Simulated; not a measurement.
**interstitial H in Ge: molecular dynamics**

Purpose: to see whether the interstitial stays in its void or moves on. The start is relaxed first. Runs: 120 steps of 0.75 fs at constant energy, with velocities drawn for 3000 K; 220 steps of 0.5 fs under a Nosé-Hoover thermostat at 2100 K. The host cell (diamond) has 16 atoms; the extra atom is the last.

Program: an electronic-structure code. Level of theory: DFT PBE, plane waves, PAW, scalar-relativistic, no spin polarisation. These are calculated values, not measurements.

## (1) The structure to begin with

The cell holds 17 atoms (Ge16H): a = 8.004 Å, b = 8.004 Å, c = 8.004 Å, α = 60.00°, β = 60.00°, γ = 60.00°.

Its coordinates follow in the input file.

## (2) Preparing the start

Input file input.yaml:

```yaml
accuracy: low
crystal:
  lattice:
    - [0.0, 5.66, 5.66]
    - [5.66, 0.0, 5.66]
    - [5.66, 5.66, 0.0]
  atoms:
    - { symbol: Ge, position: [0.0, 0.0, 0.0] }
    - { symbol: Ge, position: [0.125, 0.125, 0.125] }
    - { symbol: Ge, position: [0.0, 0.0, 0.5] }
    - { symbol: Ge, position: [0.125, 0.125, 0.625] }
    - { symbol: Ge, position: [0.0, 0.5, 0.0] }
    - { symbol: Ge, position: [0.125, 0.625, 0.125] }
    - { symbol: Ge, position: [0.0, 0.5, 0.5] }
    - { symbol: Ge, position: [0.125, 0.625, 0.625] }
    - { symbol: Ge, position: [0.5, 0.0, 0.0] }
    - { symbol: Ge, position: [0.625, 0.125, 0.125] }
    - { symbol: Ge, position: [0.5, 0.0, 0.5] }
    - { symbol: Ge, position: [0.625, 0.125, 0.625] }
    - { symbol: Ge, position: [0.5, 0.5, 0.0] }
    - { symbol: Ge, position: [0.625, 0.625, 0.125] }
    - { symbol: Ge, position: [0.5, 0.5, 0.5] }
    - { symbol: Ge, position: [0.625, 0.625, 0.625] }
    - { symbol: H, position: [0.8857874, 0.3767254, 0.3753268] }
basis:
  ecutwfc: 420.0
kpoints:
  mp_grid: { grid: [2, 2, 2] }
hamiltonian:
  xc: pbe
  pseudopotentials: { kind: paw, paw: { folder: soft_1 } }
scf:
  occupations: { method: fermi_dirac, width: 0.05 }
  lower_state_search: "off"
relax:
  f_tol: 0.08
  max_steps: 25
  adjacent_minimum: "off"
```

The run is started by

```console
dft run input.yaml --threads 2 --pin off --max-ram 5120MiB --backend cpu --events-out ev --progress --plain --runs-dir out
```

Output:

```text
Warning: RAYON_NUM_THREADS=2 ignored (pool sized by the plan → 2); use --threads N
Engine: dft, aarch64-unknown-linux-gnu
Pseudopotentials: kind: paw
Pseudopotential: Ge, paw, valence charge 14, recommended cutoff 420 eV (normal), <dir>
Pseudopotential: H, paw, valence charge 1, recommended cutoff 420 eV (normal), <dir>
Functional definition: PBE
  parameter kappa = 0.804
  parameter beta = 0.06672455060314922
  exchange = pbe_x(kappa = kappa, mu = beta*pi^2/3)
  correlation = pbe_c(beta = beta)
Crystal: 17 atoms, lattice volume = 362.643 Å³
Basis set: ecut = 420 eV, 7119 PW (Γ), exchange–correlation on 108×108×108 points (8 copies of the dense FFT grid, shifted against one another)
Bands: 135, of which v1, the nominal top of the filled ones, is band 113 counted from 1 (112 counted from 0)
Symmetry: 1 space group operations
Space group: P1 (ITA 1), of the structure as read, at distance tolerance 7.1e-5 Å
k-points: 8
Non-local potential: Ge, projectors of the file, l = 0: 2, l = 1: 2, l = 2: 3, l = 3: 1
Non-local potential: H, projectors of the file, l = 0: 2, l = 1: 1
PAW form: soft (Blöchl's): semilocal exchange-correlation on the pseudo side does not see the compensation charge
PAW one-centre angular grid: Ge, 590 points (default); XC on 64 Gauss nodes
PAW one-centre angular grid: H, 110 points (default); XC on 64 Gauss nodes
Initial density: superposition of atomic densities (chi_scale 0.1, normalization cell), built separately for each of the 2 bonded fragments (scf.initial_density.interfragment_charge_transfer: auto; true builds it for the cell as a whole; a typed value also counts as a typed key of the start: scf.initial_density.chi_scale says what that changes, if anything)
Initial wavefunctions: pseudopotential atomic-orbital guess
Functional: x = pbe(κ = 0.804, μ = 0.2195149727645171), c = pbe(β = 0.06672455060314922)
SCF iter   1: F=—  HF=-68732.408516 eV  |F-HF|=—  |Δ(HF+E_count)|=         —  Δρ=3.86e-2  dr2=4.86e0  ethr=3.10e-3  ⟨swp⟩=6.0  Hψ=3812  notcnv=0  defer=2
preconditioner: auto → Resta (q_TF=auto, 2.520 Å⁻¹)  ε∞=2.7  [insulator: Δε(μ)=0.633 eV  Ē_g=22.285 eV  σ=0.050 eV  W_gap=0.72  n_scr=112 (ndim 8)  ℏωp=29.2 eV  f_vac=0.000  D(μ)=3.92/eV (n_scr^D=14)  ε∞_Penn≈2.7]
SCF iter   2: F=—  HF=-68731.994685 eV  |F-HF|=—  |Δ(HF+E_count)|=   4.14e-1  Δρ=2.19e-2  dr2=1.47e0  ethr=2.16e-3  ⟨swp⟩=2.0  Hψ=1329  notcnv=0  defer=108
SCF iter   3: F=—  HF=-68731.912974 eV  |F-HF|=—  |Δ(HF+E_count)|=   8.17e-2  Δρ=4.51e-3  dr2=1.77e-1  ethr=6.55e-4  ⟨swp⟩=2.1  Hψ=1216  notcnv=0  defer=108
SCF iter   4: F=—  HF=-68731.898687 eV  |F-HF|=—  |Δ(HF+E_count)|=   1.43e-2  Δρ=1.26e-3  dr2=6.66e-3  ethr=7.85e-5  ⟨swp⟩=3.1  Hψ=1947  notcnv=0  defer=108
SCF iter   5: F=—  HF=-68731.905938 eV  |F-HF|=—  |Δ(HF+E_count)|=   7.25e-3  Δρ=5.96e-4  dr2=1.26e-3  ethr=2.96e-6  ⟨swp⟩=2.0  Hψ=2149  notcnv=0  defer=108
SCF iter   6: F=—  HF=-68731.907796 eV  |F-HF|=—  |Δ(HF+E_count)|=   1.86e-3  Δρ=1.60e-4  dr2=1.07e-4  ethr=5.61e-7  ⟨swp⟩=2.0  Hψ=1880  notcnv=0  defer=108
SCF iter   7: F=—  HF=-68731.907972 eV  |F-HF|=—  |Δ(HF+E_count)|=   1.76e-4  Δρ=4.07e-5  dr2=3.51e-6  ethr=4.76e-8  ⟨swp⟩=2.0  Hψ=1880  notcnv=0  defer=108
SCF iter   8: F=-68731.907991 eV  HF=-68731.907990 eV  |F-HF|=6.15e-7  |Δ(HF+E_count)|=   1.80e-5  Δρ=1.27e-5  dr2=3.80e-7  ethr=1.56e-9  ⟨swp⟩=3.0  Hψ=2911  notcnv=0
SCF 1 converged in 8 iterations: F = -68731.907991 eV  dr2 = 3.80e-7
relax step   1: F+E_penalty+E_count = -68731.90799065 eV  Δ(F+E_penalty+E_count) = +0.000e0 eV  max|allowed force component| = 2.864e-1 eV/Å  Δτ_max = 0.0000 Å  (8 SCF iters, dr2 threshold 1.00e-4 eV, accepted)
Initial density: handed on by an earlier stage of this run
Initial wavefunctions: those handed on with the density
iter 1 solved again at ethr=2.70e-6 eV; its pass at ethr=3.10e-3 eV (dr2=6.08e-3 eV) is discarded
SCF iter   1: F=—  HF=-68731.939388 eV  |F-HF|=—  |Δ(HF+E_count)|=         —  Δρ=2.11e-3  dr2=6.26e-3  ethr=2.70e-6  ⟨swp⟩=2.0  Hψ=3014  notcnv=0  defer=105
preconditioner: auto → LDOS  [insulator: Δε(μ)=0.268 eV  Ē_g=22.420 eV  σ=0.050 eV  W_gap=0.64  n_scr=112 (ndim 8)  ℏωp=29.2 eV  f_vac=0.076  D(μ)=3.52/eV (n_scr^D=14)  ε∞_Penn≈2.7  β→1.0]
SCF iter   2: F=—  HF=-68731.939374 eV  |F-HF|=—  |Δ(HF+E_count)|=   1.38e-5  Δρ=4.24e-4  dr2=8.18e-4  ethr=2.70e-6  ⟨swp⟩=2.0  Hψ=1599  notcnv=0  defer=105
SCF iter   3: F=—  HF=-68731.939309 eV  |F-HF|=—  |Δ(HF+E_count)|=   6.50e-5  Δρ=1.81e-4  dr2=4.28e-4  ethr=3.63e-7  ⟨swp⟩=2.0  Hψ=1792  notcnv=0  defer=105
SCF iter   4: F=—  HF=-68731.939230 eV  |F-HF|=—  |Δ(HF+E_count)|=   7.83e-5  Δρ=7.01e-5  dr2=3.77e-5  ethr=1.90e-7  ⟨swp⟩=2.0  Hψ=1181  notcnv=0  defer=105
SCF iter   5: F=—  HF=-68731.939211 eV  |F-HF|=—  |Δ(HF+E_count)|=   1.94e-5  Δρ=3.44e-5  dr2=9.44e-6  ethr=1.68e-8  ⟨swp⟩=3.0  Hψ=1909  notcnv=0  defer=105
SCF iter   6: F=—  HF=-68731.939210 eV  |F-HF|=—  |Δ(HF+E_count)|=   7.57e-7  Δρ=2.32e-5  dr2=3.55e-6  ethr=4.19e-9  ⟨swp⟩=2.0  Hψ=1484  notcnv=0  defer=105
SCF iter   7: F=—  HF=-68731.939210 eV  |F-HF|=—  |Δ(HF+E_count)|=   3.07e-7  Δρ=1.66e-5  dr2=1.82e-6  ethr=1.58e-9  ⟨swp⟩=2.0  Hψ=1868  notcnv=0  defer=105
SCF iter   8: F=—  HF=-68731.939209 eV  |F-HF|=—  |Δ(HF+E_count)|=   4.00e-7  Δρ=7.06e-6  dr2=3.10e-7  ethr=8.07e-10  ⟨swp⟩=2.0  Hψ=1876  notcnv=0  defer=105
SCF iter   9: F=-68731.939209 eV  HF=-68731.939209 eV  |F-HF|=4.92e-9  |Δ(HF+E_count)|=   4.69e-8  Δρ=1.83e-6  dr2=1.65e-8  ethr=4.44e-11  ⟨swp⟩=4.0  Hψ=3096  notcnv=0
SCF 2 converged in 9 iterations: F = -68731.939209 eV  dr2 = 1.65e-8
relax step   2: F+E_penalty+E_count = -68731.93920939 eV  Δ(F+E_penalty+E_count) = -3.122e-2 eV  max|allowed force component| = 5.374e-2 eV/Å  Δτ_max = 0.0465 Å  (9 SCF iters, accepted)
SCF iter   1: F=—  HF=-68731.940642 eV  |F-HF|=—  |Δ(HF+E_count)|=         —  Δρ=5.82e-4  dr2=4.57e-4  ethr=1.88e-6  ⟨swp⟩=4.6  Hψ=1854  notcnv=0  defer=105
preconditioner: auto → LDOS  [insulator: Δε(μ)=0.267 eV  Ē_g=22.420 eV  σ=0.050 eV  W_gap=0.64  n_scr=112 (ndim 8)  ℏωp=29.2 eV  f_vac=0.076  D(μ)=3.52/eV (n_scr^D=14)  ε∞_Penn≈2.7  β→1.0]
SCF iter   2: F=—  HF=-68731.940649 eV  |F-HF|=—  |Δ(HF+E_count)|=   6.83e-6  Δρ=9.62e-5  dr2=6.47e-5  ethr=2.03e-7  ⟨swp⟩=2.0  Hψ=1682  notcnv=0  defer=105
SCF iter   3: F=—  HF=-68731.940620 eV  |F-HF|=—  |Δ(HF+E_count)|=   2.91e-5  Δρ=4.49e-5  dr2=3.38e-5  ethr=2.87e-8  ⟨swp⟩=2.4  Hψ=1893  notcnv=0  defer=105
SCF iter   4: F=—  HF=-68731.940611 eV  |F-HF|=—  |Δ(HF+E_count)|=   8.90e-6  Δρ=1.21e-5  dr2=1.24e-6  ethr=1.50e-8  ⟨swp⟩=2.0  Hψ=1876  notcnv=0  defer=105
SCF iter   5: F=-68731.940611 eV  HF=-68731.940611 eV  |F-HF|=2.58e-8  |Δ(HF+E_count)|=   3.15e-7  Δρ=3.14e-6  dr2=6.28e-8  ethr=4.44e-11  ⟨swp⟩=3.0  Hψ=4135  notcnv=0
SCF 3 converged in 5 iterations: F = -68731.940611 eV  dr2 = 6.28e-8
relax step   3: F+E_penalty+E_count = -68731.94061063 eV  Δ(F+E_penalty+E_count) = -1.401e-3 eV  max|allowed force component| = 2.010e-2 eV/Å  Δτ_max = 0.0127 Å  (5 SCF iters, accepted)
SCF iter   1: F=—  HF=-68731.942596 eV  |F-HF|=—  |Δ(HF+E_count)|=         —  Δρ=9.41e-4  dr2=1.43e-3  ethr=6.35e-6  ⟨swp⟩=4.9  Hψ=1997  notcnv=0  defer=105
[...]
preconditioner: auto → LDOS  [insulator: Δε(μ)=0.256 eV  Ē_g=22.420 eV  σ=0.050 eV  W_gap=0.63  n_scr=112 (ndim 8)  ℏωp=29.2 eV  f_vac=0.076  D(μ)=3.53/eV (n_scr^D=14)  ε∞_Penn≈2.7  β→1.0]
relax step   4: F+E_penalty+E_count = -68731.94246206 eV  Δ(F+E_penalty+E_count) = -1.851e-3 eV  max|allowed force component| = 4.841e-2 eV/Å  Δτ_max = 0.0216 Å  (6 SCF iters, accepted)
preconditioner: auto → LDOS  [insulator: Δε(μ)=0.240 eV  Ē_g=22.413 eV  σ=0.050 eV  W_gap=0.60  n_scr=112 (ndim 8)  ℏωp=29.2 eV  f_vac=0.076  D(μ)=3.55/eV (n_scr^D=14)  ε∞_Penn≈2.7  β→1.0]
relax step   5: F+E_penalty+E_count = -68731.94740886 eV  Δ(F+E_penalty+E_count) = -4.947e-3 eV  max|allowed force component| = 9.109e-2 eV/Å  Δτ_max = 0.0351 Å  (6 SCF iters, accepted)
preconditioner: auto → LDOS  [insulator: Δε(μ)=0.194 eV  Ē_g=22.418 eV  σ=0.050 eV  W_gap=0.52  n_scr=112 (ndim 8)  ℏωp=29.2 eV  f_vac=0.076  D(μ)=3.62/eV (n_scr^D=14)  ε∞_Penn≈2.7  β→1.0]
relax step   6: F+E_penalty+E_count = -68731.97476601 eV  Δ(F+E_penalty+E_count) = -2.736e-2 eV  max|allowed force component| = 1.966e-1 eV/Å  Δτ_max = 0.0868 Å  (5 SCF iters, dr2 threshold 8.30e-6 eV, accepted)
preconditioner: auto → LDOS  [insulator: Δε(μ)=0.203 eV  Ē_g=22.405 eV  σ=0.050 eV  W_gap=0.55  n_scr=112 (ndim 8)  ℏωp=29.2 eV  f_vac=0.075  D(μ)=3.63/eV (n_scr^D=14)  ε∞_Penn≈2.7  β→1.0]
relax step   7: F+E_penalty+E_count = -68732.01755592 eV  Δ(F+E_penalty+E_count) = -4.279e-2 eV  max|allowed force component| = 2.774e-1 eV/Å  Δτ_max = 0.1184 Å  (7 SCF iters, dr2 threshold 3.86e-5 eV, accepted)
preconditioner: auto → LDOS  [metal: Δε(μ)=0.033 eV  Ē_g=22.409 eV  σ=0.050 eV  W_gap=0.16  n_scr=112 (ndim 8)  ℏωp=29.2 eV  f_vac=0.074  D(μ)=4.67/eV (n_scr^D=14)  β→1.0]
relax step   8: F+E_penalty+E_count = -68732.09131101 eV  Δ(F+E_penalty+E_count) = -7.376e-2 eV  max|allowed force component| = 2.949e-1 eV/Å  Δτ_max = 0.1664 Å  (7 SCF iters, dr2 threshold 7.70e-5 eV, accepted)
preconditioner: auto → LDOS  [insulator: Δε(μ)=0.169 eV  Ē_g=22.381 eV  σ=0.050 eV  W_gap=0.62  n_scr=112 (ndim 8)  ℏωp=29.2 eV  f_vac=0.071  D(μ)=5.02/eV (n_scr^D=26)  ε∞_Penn≈2.7  β→1.0]
relax step   9: F+E_penalty+E_count = -68732.13204008 eV  Δ(F+E_penalty+E_count) = -4.073e-2 eV  max|allowed force component| = 2.989e-1 eV/Å  Δτ_max = 0.1931 Å  (8 SCF iters, dr2 threshold 8.70e-5 eV, accepted)
preconditioner: auto → LDOS  [insulator: Δε(μ)=0.212 eV  Ē_g=22.393 eV  σ=0.050 eV  W_gap=0.51  n_scr=112 (ndim 8)  ℏωp=29.2 eV  f_vac=0.072  D(μ)=6.19/eV (n_scr^D=26)  ε∞_Penn≈2.7  β→1.0]
relax step  10: F+E_penalty+E_count = -68732.14451277 eV  Δ(F+E_penalty+E_count) = -1.247e-2 eV  max|allowed force component| = 2.707e-1 eV/Å  Δτ_max = 0.2000 Å  (6 SCF iters, dr2 threshold 8.93e-5 eV, accepted)
preconditioner: auto → LDOS  [insulator: Δε(μ)=0.146 eV  Ē_g=22.376 eV  σ=0.050 eV  W_gap=0.55  n_scr=112 (ndim 8)  ℏωp=29.2 eV  f_vac=0.068  D(μ)=4.79/eV (n_scr^D=14)  ε∞_Penn≈2.7  β→1.0]
relax step  11: F+E_penalty+E_count = -68732.18075060 eV  Δ(F+E_penalty+E_count) = -3.624e-2 eV  max|allowed force component| = 7.413e-2 eV/Å  Δτ_max = 0.0825 Å  (6 SCF iters, dr2 threshold 6.01e-5 eV, accepted)
preconditioner: auto → LDOS  [insulator: Δε(μ)=0.137 eV  Ē_g=22.377 eV  σ=0.050 eV  W_gap=0.53  n_scr=112 (ndim 8)  ℏωp=29.2 eV  f_vac=0.068  D(μ)=4.90/eV (n_scr^D=14)  ε∞_Penn≈2.7  β→1.0]
relax step  12: F+E_penalty+E_count = -68732.18076189 eV  Δ(F+E_penalty+E_count) = -1.130e-5 eV  max|allowed force component| = 7.410e-2 eV/Å  Δτ_max = 0.0000 Å  (6 SCF iters, accepted)
Free energy (F): -68732.180762 eV
[...]
Harris-Foulkes:  -68732.180762 eV  (|F-HF|=3.42e-9)
Internal energy: -68732.141846 eV  (E = F + TS)
E sigma→0 (E₀):  -68732.161304 eV
Entropy (-TS):   -0.038916 eV (-2.289 meV/atom)
Fermi energy:    8.332158 eV
--- Per-component energies (eV) ---
  E_band       = -2381.646217
  E_kinetic    = 1502.059419
  E_local      = -35873.543639  (includes V_loc(G=0)·N_el)
  E_nonlocal   = 3486.312210
  E_hartree    = 17113.167013
  E_xc         = -1154.957615
  E_vxc        = -1052.921644  (∫ρ·V_xc dr)
  E_paw        = -32216.874206  (= ΣΔE_a)
  E_vpaw       = -4669.886455  (= ΣTr[D̂ρ^β])
  E_aug_tail   = -0.000664  (compensation charges beyond the density's cutoff)
  E_ewald      = -21588.304364
  E_smearing   = -0.038916  (= −TS)
  E_closure    = 0.000000  (closes the sum)
  Σ components = -68732.180762   (vs F -68732.180762, Δ=0.00e0)
--- Forces (eV/Å), atoms counted from 1 ---
  atom   1  Ge     0.01150579     0.00307739     0.00907745
  atom   2  Ge    -0.01511701    -0.02547586    -0.03969248
  atom   3  Ge     0.04949050     0.03145091     0.05567168
  atom   4  Ge    -0.01536615    -0.01820628    -0.01702496
  atom   5  Ge     0.04789628     0.05016812     0.03148146
  atom   6  Ge    -0.00033008    -0.00143611    -0.00618648
  atom   7  Ge     0.01103602     0.01294461     0.02078472
  atom   8  Ge    -0.07052204    -0.07206438    -0.07409983
  atom   9  Ge     0.04066275     0.03938166     0.03774817
  atom  10  Ge    -0.02218539    -0.02149425    -0.02133004
  atom  11  Ge    -0.00413088    -0.00061662     0.00858855
  atom  12  Ge    -0.02294499    -0.02939894    -0.01812989
  atom  13  Ge    -0.00197740     0.00989900     0.00757196
  atom  14  Ge    -0.01892517    -0.01646381    -0.03963631
  atom  15  Ge     0.02989651     0.05344466     0.05738431
  atom  16  Ge    -0.02525670    -0.02359054    -0.02416374
  atom  17  H      0.00626585     0.00837751     0.01195181
  max |Σ_I F_I| component: 3.62e-6 eV/Å
--- Relaxed structure (12 steps of the walk, 12 accepted, 0 SCFs on fresh bases) ---
  F+E_penalty+E_count = -68732.18076189 eV   max|allowed force component| = 7.410e-2 eV/Å
  atoms:
    - { symbol: Ge, position: [0.007159491846045751, 0.006284422116441802, 0.006945522330489262] }
    - { symbol: Ge, position: [0.12946075774620996, 0.13342009879782035, 0.133078973262624] }
    - { symbol: Ge, position: [0.010829903490779651, -0.021412101400603473, 0.5094991499252928] }
    - { symbol: Ge, position: [0.13508663453350056, 0.10915600527005831, 0.6345872257799107] }
    - { symbol: Ge, position: [0.010390024133804326, 0.5096042922973513, -0.0221663501169255] }
    - { symbol: Ge, position: [0.13452990169861148, 0.6339920004395609, 0.10885977352408982] }
    - { symbol: Ge, position: [-0.03693998430198381, 0.46265345701054955, 0.46288893334175235] }
    - { symbol: Ge, position: [0.10798569076485831, 0.607166684758287, 0.6062285623237514] }
    - { symbol: Ge, position: [0.5057600634321884, 0.004909885155564786, 0.00446343939079985] }
    - { symbol: Ge, position: [0.6305450552892716, 0.13010619355205522, 0.13033395908725975] }
    - { symbol: Ge, position: [0.5073219541908027, 0.007177877945106326, 0.5069722776589531] }
    - { symbol: Ge, position: [0.6346433261681339, 0.13409647704783262, 0.628147831026384] }
    - { symbol: Ge, position: [0.5067715241512891, 0.5067234671750476, 0.007289579547451797] }
    - { symbol: Ge, position: [0.6342917661021925, 0.6285935774127431, 0.1334030898766626] }
    - { symbol: Ge, position: [0.4792760514651981, 0.5104062748893181, 0.5098611081298935] }
    - { symbol: Ge, position: [0.6098358823835528, 0.6348953768725574, 0.6349342798158566] }
    - { symbol: H, position: [0.8788393569055442, 0.3789514106603084, 0.37999944509575334] }
```

Wall time 1.7 min (2 threads of Arm Neoverse V2, shared host); peak memory 0.97 GiB.

Step by step:

| step | energy from step 1 (eV/cell) | largest force component (eV/Å) |
| --- | --- | --- |
| 1 | 0.0000 | 0.2864 |
| 2 | -0.0312 | 0.0537 |
| 3 | -0.0326 | 0.0201 |
| 4 | -0.0345 | 0.0484 |
| 5 | -0.0394 | 0.0911 |
| 6 | -0.0668 | 0.1966 |
| 7 | -0.1096 | 0.2774 |
| 8 | -0.1833 | 0.2949 |
| 9 | -0.2240 | 0.2989 |
| 10 | -0.2365 | 0.2707 |
| 11 | -0.2728 | 0.0741 |
| 12 | -0.2728 | 0.0741 |

Step 1 is the start. Step 12 solves the same geometry again.

Largest move: Ge7, 0.73 Å.

## (3) Run 1

120 steps of 0.75 fs at constant energy, with velocities drawn for 3000 K, from the relaxed start.

Input file input.yaml:

```yaml
accuracy: low
crystal:
  lattice:
    - [0.0, 5.66, 5.66]
    - [5.66, 0.0, 5.66]
    - [5.66, 5.66, 0.0]
  atoms:
    - { symbol: Ge, position: [0.00715949, 0.00628442, 0.00694552] }
    - { symbol: Ge, position: [0.12946076, 0.1334201, 0.13307897] }
    - { symbol: Ge, position: [0.0108299, -0.0214121, 0.50949915] }
    - { symbol: Ge, position: [0.13508663, 0.10915601, 0.63458723] }
    - { symbol: Ge, position: [0.01039002, 0.50960429, -0.02216635] }
    - { symbol: Ge, position: [0.1345299, 0.633992, 0.10885977] }
    - { symbol: Ge, position: [-0.03693998, 0.46265346, 0.46288893] }
    - { symbol: Ge, position: [0.10798569, 0.60716668, 0.60622856] }
    - { symbol: Ge, position: [0.50576006, 0.00490989, 0.00446344] }
    - { symbol: Ge, position: [0.63054506, 0.13010619, 0.13033396] }
    - { symbol: Ge, position: [0.50732195, 0.00717788, 0.50697228] }
    - { symbol: Ge, position: [0.63464333, 0.13409648, 0.62814783] }
    - { symbol: Ge, position: [0.50677152, 0.50672347, 0.00728958] }
    - { symbol: Ge, position: [0.63429177, 0.62859358, 0.13340309] }
    - { symbol: Ge, position: [0.47927605, 0.51040627, 0.50986111] }
    - { symbol: Ge, position: [0.60983588, 0.63489538, 0.63493428] }
    - { symbol: H, position: [0.87883936, 0.37895141, 0.37999945] }
basis:
  ecutwfc: 420.0
kpoints:
  mp_grid: { grid: [2, 2, 2] }
hamiltonian:
  xc: pbe
  pseudopotentials: { kind: paw, paw: { folder: soft_1 } }
scf:
  occupations: { method: fermi_dirac, width: 0.05 }
  lower_state_search: "off"
md:
  timestep: 0.75
  n_steps: 120
  ensemble: nve
  temperature: 3000.0
  initial_velocities: maxwell_boltzmann
  seed: 860142
```

The run is started by

```console
dft run input.yaml --threads 2 --pin off --max-ram 5120MiB --backend cpu --events-out ev --progress --plain --runs-dir out
```

Output, shortened:

```text
Warning: md: disabling space-group detection — thermal motion breaks the input geometry's symmetry, so no spatial operation reduces the k-mesh or symmetrises the density; time reversal is kept, so that k and −k are solved as one point where they differ and the mesh holds both, and exact [...]
Warning: RAYON_NUM_THREADS=2 ignored (pool sized by the plan → 2); use --threads N
[...]
[... 4 set-up lines as earlier in the session ...]
[...]
md step    18: t =    13.50 fs  T =  2206.0 K  F+E_penalty+E_count = -68730.53770184 eV  E_kin = 4.562409 eV  conserved = -68725.97529275 eV  (2 SCF iters)
[...]
md step    27: t =    20.25 fs  T =  1649.6 K  F+E_penalty+E_count = -68729.38655204 eV  E_kin = 3.411567 eV  conserved = -68725.97498467 eV  (3 SCF iters)
[...]
md step    35: t =    26.25 fs  T =  1286.9 K  F+E_penalty+E_count = -68728.63653282 eV  E_kin = 2.661611 eV  conserved = -68725.97492227 eV  (3 SCF iters)
md step    36: t =    27.00 fs  T =  1253.1 K  F+E_penalty+E_count = -68728.56658115 eV  E_kin = 2.591662 eV  conserved = -68725.97491954 eV  (3 SCF iters)
```

## (4) The log goes on: dynamics from the start

The log, continued, shortened:

```text
md step    37: t =    27.75 fs  T =  1221.9 K  F+E_penalty+E_count = -68728.50203806 eV  E_kin = 2.527122 eV  conserved = -68725.97491610 eV  (3 SCF iters)
[...]
md step    57: t =    42.75 fs  T =  1126.8 K  F+E_penalty+E_count = -68728.30559144 eV  E_kin = 2.330505 eV  conserved = -68725.97508670 eV  (3 SCF iters)
[...]
  atom   4  Ge     0.08838028    -0.73003513     0.03122546
  atom   5  Ge     0.93005164     0.02494331    -0.09356660
  atom   6  Ge     0.53155369    -1.60456636    -0.73540777
  atom   7  Ge    -0.14542470     1.20235113     0.23451985
  atom   8  Ge     0.11305147    -0.34912963    -0.05751202
[...]
--- MD trajectory: 120 steps, t = 0.0 → 90.0 fs ---
  final state: T = 1380.1 K   F+E_penalty+E_count = -68728.82974602 eV   E_kin = 2.854327 eV
  conserved energy: peak-to-peak 1.378e-3 eV (8.107e-5 eV/atom) over 90.0 fs
```

Wall time 15 min (2 threads of Arm Neoverse V2, shared host); peak memory 1.2 GiB.

[end of part 1 of 3]
